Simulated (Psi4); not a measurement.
# SiCNF2 (SMILES N#C[Si](F)F) at UPBE/aug-cc-pVDZ

Aim: the vertical doublet–quartet gap of SiCNF2 at UPBE/aug-cc-pVDZ, from 2 runs. 

The results are computed with Psi4 1.11.

10 further runs of the same task are left out: 8 that didn't finish, 2 set aside as unsound or not needed.

## 1. The structure to begin with

The species is SiCNF2 (5 atoms), meant as a doublet with charge 0. As SMILES, `N#C[Si](F)F`. The coordinates come from a PBE0-D4/def2-TZVP relaxation.

Bond lengths: N1–C2 1.152 Å, C2–Si3 1.842 Å, Si3–F4 1.580 Å, Si3–F5 1.580 Å. Angles: N1–C2–Si3 172.4°, C2–Si3–F4 107.6°, C2–Si3–F5 107.6°, F4–Si3–F5 108.8°.

## 2. Energy and gradient at UPBE/aug-cc-pVDZ

cf2nsi.inp reads:

```
memory 2.2 GB

molecule {
  0 2
  N      2.69493843    -2.08587970     2.57815335
  C      1.40406651    -1.07034088     1.14800862
  Si    -0.36433920     0.40459036    -1.46170316
  F     -3.12863057    -0.72263127    -1.43146754
  F     -0.51192681     3.33517764    -0.91141491
  units au
  symmetry c1
  no_reorient
  no_com
}

set globals {
  basis aug-cc-pVDZ
  reference uks
  puream true
  e_convergence 1e-09
  d_convergence 1e-08
  scf_type pk
  dft_radial_points 99
  dft_spherical_points 590
  maxiter 100
}

energy_value, wavefunction = gradient('pbe', return_wfn=True)
oeprop(wavefunction, 'MAYER_INDICES', 'QUADRUPOLE', 'DIPOLE')
```

On the command line:

```
$ psi4 -i cf2nsi.inp -o cf2nsi.out -n 1
```

cf2nsi.out, shortened:

```text
[...]
  Running in c1 symmetry.
[...]
  Nuclear repulsion =  200.026103029571516
[...]
  Multiplicity = 2
[...]
  Nalpha       = 23
  Nbeta        = 22
[...]
    Number of basis functions: 119
[...]
   @UKS iter   1:  -581.30373582010361   -2.16112e-01   7.09158e-03 ADIIS/DIIS
[...]
   @UKS iter  15:  -581.67344543862328   -1.13687e-12   4.60334e-09 DIIS
[...]
   @S^2 Observed:                7.514117677E-01
[...]
    Orbital Energies [Eh]
    ---------------------
    Alpha Occupied:
       1A    -65.574872     2A    -24.330567     3A    -24.330566
       4A    -14.041618     5A     -9.952843     6A     -5.195639
       7A     -3.608717     8A     -3.607952     9A     -3.606611
      10A     -1.157266    11A     -1.139073    12A     -0.863923
      13A     -0.586302    14A     -0.500174    15A     -0.486017
      16A     -0.450812    17A     -0.423896    18A     -0.420380
      19A     -0.407828    20A     -0.354105    21A     -0.345413
      22A     -0.340459    23A     -0.247975
    Alpha Virtual:
      24A     -0.092424    25A     -0.086614    26A     -0.005060
[...]
  @UKS Final Energy:  -581.67344543862328
   => Energetics <=
    Nuclear Repulsion Energy =            200.0261030295715159
    One-Electron Energy =               -1201.5554678124183283
    Two-Electron Energy =                 473.5579383985725030
    DFT Exchange-Correlation Energy =     -53.7020190543489733
    Empirical Dispersion Energy =           0.0000000000000000
    VV10 Nonlocal Energy =                  0.0000000000000000
    Total Energy =                       -581.6734454386232755
[...]
  -Total Gradient:
     Atom            X                  Y                   Z
    ------   -----------------  -----------------  -----------------
       1       -0.033577629972     0.026349137007    -0.036665490911
       2        0.028450047055    -0.022090311547     0.029213584442
       3       -0.040763092214     0.024233972741     0.015986232136
       4        0.043277666504     0.017319499473    -0.000207133074
       5        0.002574130351    -0.045791084147    -0.008297013815
[...]
 Multipole Moments:
 ------------------------------------------------------------------------------------
     Multipole            Electronic (a.u.)      Nuclear  (a.u.)        Total (a.u.)
 ------------------------------------------------------------------------------------
 L = 1.  Multiply by 2.5417464519 to convert [e a0] to [Debye]
 Dipole X            :         10.3419083          -10.5767971           -0.2348889
 Dipole Y            :         -7.8978756            8.1539792            0.2561036
 Dipole Z            :         15.7979916          -16.6146611           -0.8166695
 Magnitude           :                                                    0.8875308
 L = 2.  Multiply by 1.3450342976 to convert [e a0^2] to [Debye ang]
 Quadrupole XX       :       -182.2732842          154.9792560          -27.2940281
 Quadrupole XY       :         46.7551831          -45.4485992            1.3065840
[...]
```

It took 1.7 min on 1 thread of AMD EPYC 7R43 (Zen 3), shared host; peak memory 0.72 GiB.

## 3. The quartet, same level

cf2nsi.json reads:

```json
{
  "schema_name": "qcschema_input",
  "schema_version": 1,
  "molecule": {
    "schema_name": "qcschema_molecule",
    "schema_version": 2,
    "symbols": ["N", "C", "Si", "F", "F"],
    "geometry": [2.69493843, -2.0858797, 2.57815335, 1.40406651, -1.07034088, 1.14800862, -0.3643392, 0.40459036, -1.46170316, -3.12863057, -0.72263127, -1.43146754, -0.51192681, 3.33517764, -0.91141491],
    "molecular_charge": 0,
    "molecular_multiplicity": 4,
    "fix_symmetry": "c1",
    "fix_com": true,
    "fix_orientation": true
  },
  "driver": "gradient",
  "model": {
    "method": "pbe",
    "basis": "aug-cc-pVDZ"
  },
  "keywords": {
    "reference": "uks",
    "puream": true,
    "e_convergence": 1e-09,
    "d_convergence": 1e-08,
    "scf_type": "pk",
    "dft_radial_points": 99,
    "dft_spherical_points": 590,
    "maxiter": 100,
    "scf_properties": ["MAYER_INDICES", "DIPOLE", "MULLIKEN_CHARGES"]
  }
}
```

On the command line:

```
$ psi4 --qcschema cf2nsi.json -n 1 --memory 2200MB
```

stdout, shortened:

```text
[...]
  Running in c1 symmetry.
[...]
  Nuclear repulsion =  200.026103029571516
[...]
  Multiplicity = 4
[...]
  Nalpha       = 24
  Nbeta        = 21
[...]
    Number of basis functions: 119
[...]
   @UKS iter   1:  -580.57229553747050    5.15328e-01   8.80060e-03 DIIS/ADIIS
[...]
   @UKS iter  17:  -581.45158313945774   -2.38742e-12   4.97831e-09 DIIS
[...]
   @S^2 Observed:                3.754968901E+00
[...]
  @UKS Final Energy:  -581.45158313945774
   => Energetics <=
    Nuclear Repulsion Energy =            200.0261030295715159
    One-Electron Energy =               -1201.3420377665279375
    Two-Electron Energy =                 473.6064928180448987
    DFT Exchange-Correlation Energy =     -53.7421412205461309
    Empirical Dispersion Energy =           0.0000000000000000
    VV10 Nonlocal Energy =                  0.0000000000000000
    Total Energy =                       -581.4515831394577390
[...]
 Multipole Moments:
 ------------------------------------------------------------------------------------
     Multipole            Electronic (a.u.)      Nuclear  (a.u.)        Total (a.u.)
 ------------------------------------------------------------------------------------
 L = 1.  Multiply by 2.5417464519 to convert [e a0] to [Debye]
 Dipole X            :         10.5883794          -10.5767971            0.0115822
 Dipole Y            :         -8.1086584            8.1539792            0.0453208
 Dipole Z            :         16.2022545          -16.6146611           -0.4124067
 Magnitude           :                                                    0.4150510
[...]
  -Total Gradient:
     Atom            X                  Y                   Z
    ------   -----------------  -----------------  -----------------
       1       -0.182086025509     0.143512038586    -0.203815016327
       2        0.179577711036    -0.142411563623     0.207879693880
       3       -0.063279123219     0.040610334399     0.001461196104
       4        0.054351281724     0.012458253423     0.001519155772
       5        0.011397636040    -0.054148084265    -0.007014850524
[...]
```

The result, in JSON:

```text
{
 "driver": "gradient",
 "model": {
  "method": "pbe",
  "basis": "aug-cc-pVDZ"
 },
 "success": true,
 "return_result": [-0.18208602550906972, 0.14351203858572836, -0.2038150163274366, 0.17957771103588915, -0.1424115636230725, 0.20787969387982422, -0.06327912321932593, 0.04061033439929332, 0.0014611961043809185, 0.05435128172424873, 0.012458253422794954, 0.0015191557718863269, 0.011397636040200587, -0.054148084264649954, -0.007014850524079123],
 "properties": {
  "calcinfo_nbasis": 119,
  "calcinfo_nmo": 119,
  "calcinfo_nalpha": 24,
  "calcinfo_nbeta": 21,
  "calcinfo_natom": 5,
  "nuclear_repulsion_energy": 200.02610302957152,
  "return_energy": -581.4515831394577,
  "return_gradient": [-0.18208602550906972, 0.14351203858572836, -0.2038150163274366, 0.17957771103588915, -0.1424115636230725, 0.20787969387982422, -0.06327912321932593, 0.04061033439929332, 0.0014611961043809185, 0.05435128172424873, 0.012458253422794954, 0.0015191557718863269, 0.011397636040200587, -0.054148084264649954, -0.007014850524079123],
  "scf_one_electron_energy": -1201.342037766528,
  "scf_two_electron_energy": 473.6064928180449,
  "scf_xc_energy": -53.74214122054613,
  "scf_dipole_moment": [0.011582229340140415, 0.045320756638901116, -0.4124066524733472],
  "scf_total_energy": -581.4515831394577,
  "scf_total_gradient": [-0.18208602550906972, 0.14351203858572836, -0.2038150163274366, 0.17957771103588915, -0.1424115636230725, 0.20787969387982422, -0.06327912321932593, 0.04061033439929332, 0.0014611961043809185, 0.05435128172424873, 0.012458253422794954, 0.0015191557718863269, 0.011397636040200587, -0.054148084264649954, -0.007014850524079123],
  "scf_iterations": 17
 }
}
```

Run time: 1.8 min. Hardware: 1 thread of AMD EPYC 7R43 (Zen 3), shared host; peak memory 0.72 GiB.

## 4. Results

At UPBE/aug-cc-pVDZ:

| quantity | value |
| --- | --- |
| doublet: total energy | -581.67345 Eh |
| doublet: dipole moment | 2.26 D |
| doublet: HOMO energy (highest over α and β) | -6.75 eV |
| doublet: LUMO energy (lowest over α and β) | -4.85 eV |
| doublet: ⟨S²⟩ | 0.751 |
| doublet: largest force on an atom | 2.893 eV/Å |
| quartet: total energy | -581.45158 Eh |
| quartet: dipole moment | 1.05 D |
| quartet: HOMO energy (highest over α and β) | -3.76 eV |
| quartet: ⟨S²⟩ | 3.755 |
| quartet: largest force on an atom | 15.911 eV/Å |
| vertical energy of the quartet above the doublet | 6.037 eV |

What this shows: At this shape the quartet lies 6.04 eV (582 kJ/mol) above the doublet. The largest force (doublet) is 2.89 eV/Å: the shape isn't a stationary point for this species at this level.
